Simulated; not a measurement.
**A workflow on C2HF3 (trifluoroethylene)**

We compute a series of 134 runs (revPBE0/cc-pVTZ, U-revPBE0/cc-pVTZ, SVWN5/cc-pVTZ, USVWN5/cc-pVTZ, RPA@PBE/ANO-RCC-MB, RPA@PBE/ANO-RCC-VDZ, RPA@PBE/ANO-RCC-VDZP, RPA@PBE/ANO-RCC-VTZP, and more) of C2HF3 and its partners. 

The results are computed with an electronic-structure code.

**1. The system as given**

The species is C2HF3 (6 atoms), meant as a singlet with charge 0. As SMILES, `FC=C(F)F`. Geometry: relaxed at PBE0-D4/def2-TZVP.

Bond lengths: F1–C2 1.332 Å, C2–C3 1.320 Å, C3–F4 1.308 Å, C3–F5 1.312 Å, C2–H6 1.080 Å. Angles: F1–C2–C3 120.8°, C2–C3–F4 125.2°, C2–C3–F5 122.9°, F4–C3–F5 111.9°, F1–C2–H6 116.4°, C3–C2–H6 122.8°.

**2. The energy at revPBE0/cc-pVTZ (xc a 0) (run 1)**

molecule.yaml reads:

```yaml
crystal:
  periodic: [false, false, false]
  atoms:
    - {symbol: F, position_ang: [-0.886000, -0.775600, 1.311900]}
    - {symbol: C, position_ang: [-0.353300, 0.181600, 0.553600]}
    - {symbol: C, position_ang: [0.342700, -0.121300, -0.526600]}
    - {symbol: F, position_ang: [0.577800, -1.334100, -0.955300]}
    - {symbol: F, position_ang: [0.885500, 0.787000, -1.303100]}
    - {symbol: H, position_ang: [-0.524600, 1.198400, 0.873400]}
basis:
  gaussian: {orbitals: cc-pVTZ}
hamiltonian: {xc: {name: revPBE0, parameters: {a: 0}}}
```

Run with:

```
$ dft run molecule.yaml --threads 1 --pin off --max-ram 3480MiB --events-out events.jsonl --progress --plain --runs-dir runs
```

The program printed:

```text
Warning: RAYON_NUM_THREADS=1 ignored (pool sized by the plan → 1); use --threads N
Functional definition: revPBE0
  name "revPBE0"
  parameter a = 0.25
  parameter kappa = 1.245
  parameter beta = 0.06672455060314922
  exchange = (1 - a)*pbe_x(kappa = kappa, mu = beta*pi^2/3) + a*exact_x
  correlation = pbe_c(beta = beta)
  with a = 0 from the input
826 factors; their error is unknown
mean field evaluation 1: about -10236.4568 eV, gradient 4.3e1 eV
mean field evaluation 2: about -10232.9960 eV, gradient 5.4e1 eV
mean field evaluation 4: about -10239.9939 eV, gradient 2.9e0 eV
mean field evaluation 8: about -10239.9647 eV, gradient 2.8e-1 eV
mean field evaluation 16: about -10239.9648 eV, gradient 3.8e-5 eV
mean field -10239.96476542 eV, -376.3117642317 hartree, gradient 3.8e-5 eV, S^2 0.000000; 0 other end points of the search recorded, 0 dependent functions left out
reference -10239.96479041 eV, -376.3117651501 hartree; 20, 20 occupied and 144, 144 virtual orbitals, 826 factors
Total energy: -10239.96479041 eV, -376.3117651501 hartree
```

Run time: 2.5 s. Hardware: 1 thread of Arm Neoverse V1, shared host; peak memory 0.15 GiB.

**3. The C atom: a single-point energy at U-revPBE0/cc-pVTZ (xc a 0) (run 2)**

molecule.yaml reads:

```yaml
crystal:
  periodic: [false, false, false]
  atoms:
    - {symbol: C, position_ang: [0.000000, 0.000000, 0.000000]}
basis:
  gaussian: {orbitals: cc-pVTZ}
hamiltonian: {xc: {name: revPBE0, parameters: {a: 0}}}
magnetization: {spin_polarized: true, initial_magnetization: 2}
```

Run with:

```
$ dft run molecule.yaml --threads 1 --pin off --max-ram 3480MiB --events-out events.jsonl --progress --plain --runs-dir runs
```

The program printed (excerpt; [...] marks lines left out):

```text
Warning: RAYON_NUM_THREADS=1 ignored (pool sized by the plan → 1); use --threads N
[... 7 set-up lines as earlier in the session ...]
  with a = 0 from the input
164 factors; their error is unknown
mean field evaluation 1: about -1029.5868 eV, gradient 5.9e0 eV
mean field evaluation 2: about -1029.7149 eV, gradient 3.8e0 eV
mean field evaluation 4: about -1029.8020 eV, gradient 1.8e-2 eV
mean field evaluation 8: about -1029.7982 eV, gradient 5.0e-5 eV
mean field evaluation 16: about -1029.7982 eV, gradient 3.0e-6 eV
mean field -1029.79821496 eV, -37.8443863776 hartree, gradient 5.0e-5 eV, S^2 2.002855; 2 other end points of the search recorded, 0 dependent functions left out
reference -1029.79824512 eV, -37.8443874857 hartree; 4, 2 occupied and 26, 28 virtual orbitals, 164 factors
Total energy: -1029.79824512 eV, -37.8443874857 hartree
```

Wall time 0.32 s (1 thread of Arm Neoverse V1, shared host).

Runs 3 to 118 aren't shown in full; the table further down has their settings and results.

**4. A single-point energy at BLYP/def2-QZVP (run 119)**

in.yaml reads:

```yaml
crystal:
  periodic: [false, false, false]
  atoms:
    - {symbol: F, position_ang: [-0.886000, -0.775600, 1.311900]}
    - {symbol: C, position_ang: [-0.353300, 0.181600, 0.553600]}
    - {symbol: C, position_ang: [0.342700, -0.121300, -0.526600]}
    - {symbol: F, position_ang: [0.577800, -1.334100, -0.955300]}
    - {symbol: F, position_ang: [0.885500, 0.787000, -1.303100]}
    - {symbol: H, position_ang: [-0.524600, 1.198400, 0.873400]}
basis:
  gaussian: {orbitals: def2-QZVP.json}
total_charge: 0
hamiltonian: {xc: {name: BLYP}}
```

The basis set def2-QZVP is read from a file made from the Basis Set Exchange's data (not shown).

Run with:

```
$ dft run in.yaml --threads 1 --pin off --max-ram 3480MiB --events-out events.jsonl --progress --plain --runs-dir runs
```

The program printed:

```text
Warning: RAYON_NUM_THREADS=1 ignored (pool sized by the plan → 1); use --threads N
Functional definition: BLYP
  name "BLYP"
  parameter beta = 0.0042
  parameter a = 0.04918
  parameter b = 0.132
  parameter c = 0.2533
  parameter d = 0.349
  exchange = b88_x(beta = beta)
  correlation = lyp_c(a = a, b = b, c = c, d = d)
961 factors; their error is unknown
mean field evaluation 1: about -10238.5334 eV, gradient 5.1e1 eV
mean field evaluation 2: about -10233.8866 eV, gradient 6.4e1 eV
mean field evaluation 4: about -10243.3387 eV, gradient 4.2e0 eV
mean field evaluation 8: about -10243.3546 eV, gradient 3.8e-1 eV
mean field evaluation 16: about -10243.3548 eV, gradient 3.4e-5 eV
mean field -10243.35476295 eV, -376.4363443433 hartree, gradient 3.4e-5 eV, S^2 0.000000; 0 other end points of the search recorded, 0 dependent functions left out
reference -10243.35503918 eV, -376.4363544944 hartree; 20, 20 occupied and 295, 295 virtual orbitals, 961 factors
Total energy: -10243.35503918 eV, -376.4363544944 hartree
```

It took 6 s on 1 thread of Arm Neoverse V1, shared host; peak memory 0.36 GiB.

Runs 120 to 133 aren't shown in full; the table further down has their settings and results.

**5. The H atom: the energy at UB3LYP/pcseg-2 (run 134)**

run.yaml reads:

```yaml
crystal:
  periodic: [false, false, false]
  atoms:
    - {symbol: H, position_ang: [0.000000, 0.000000, 0.000000]}
basis:
  gaussian: {orbitals: pcseg-2}
magnetization: {spin_polarized: true, initial_magnetization: 1}
hamiltonian: {xc: {name: B3LYP}}
accuracy: high
```

Run the same way, it converges to -0.50237 Eh (log not shown).

[end of part 1 of 2]
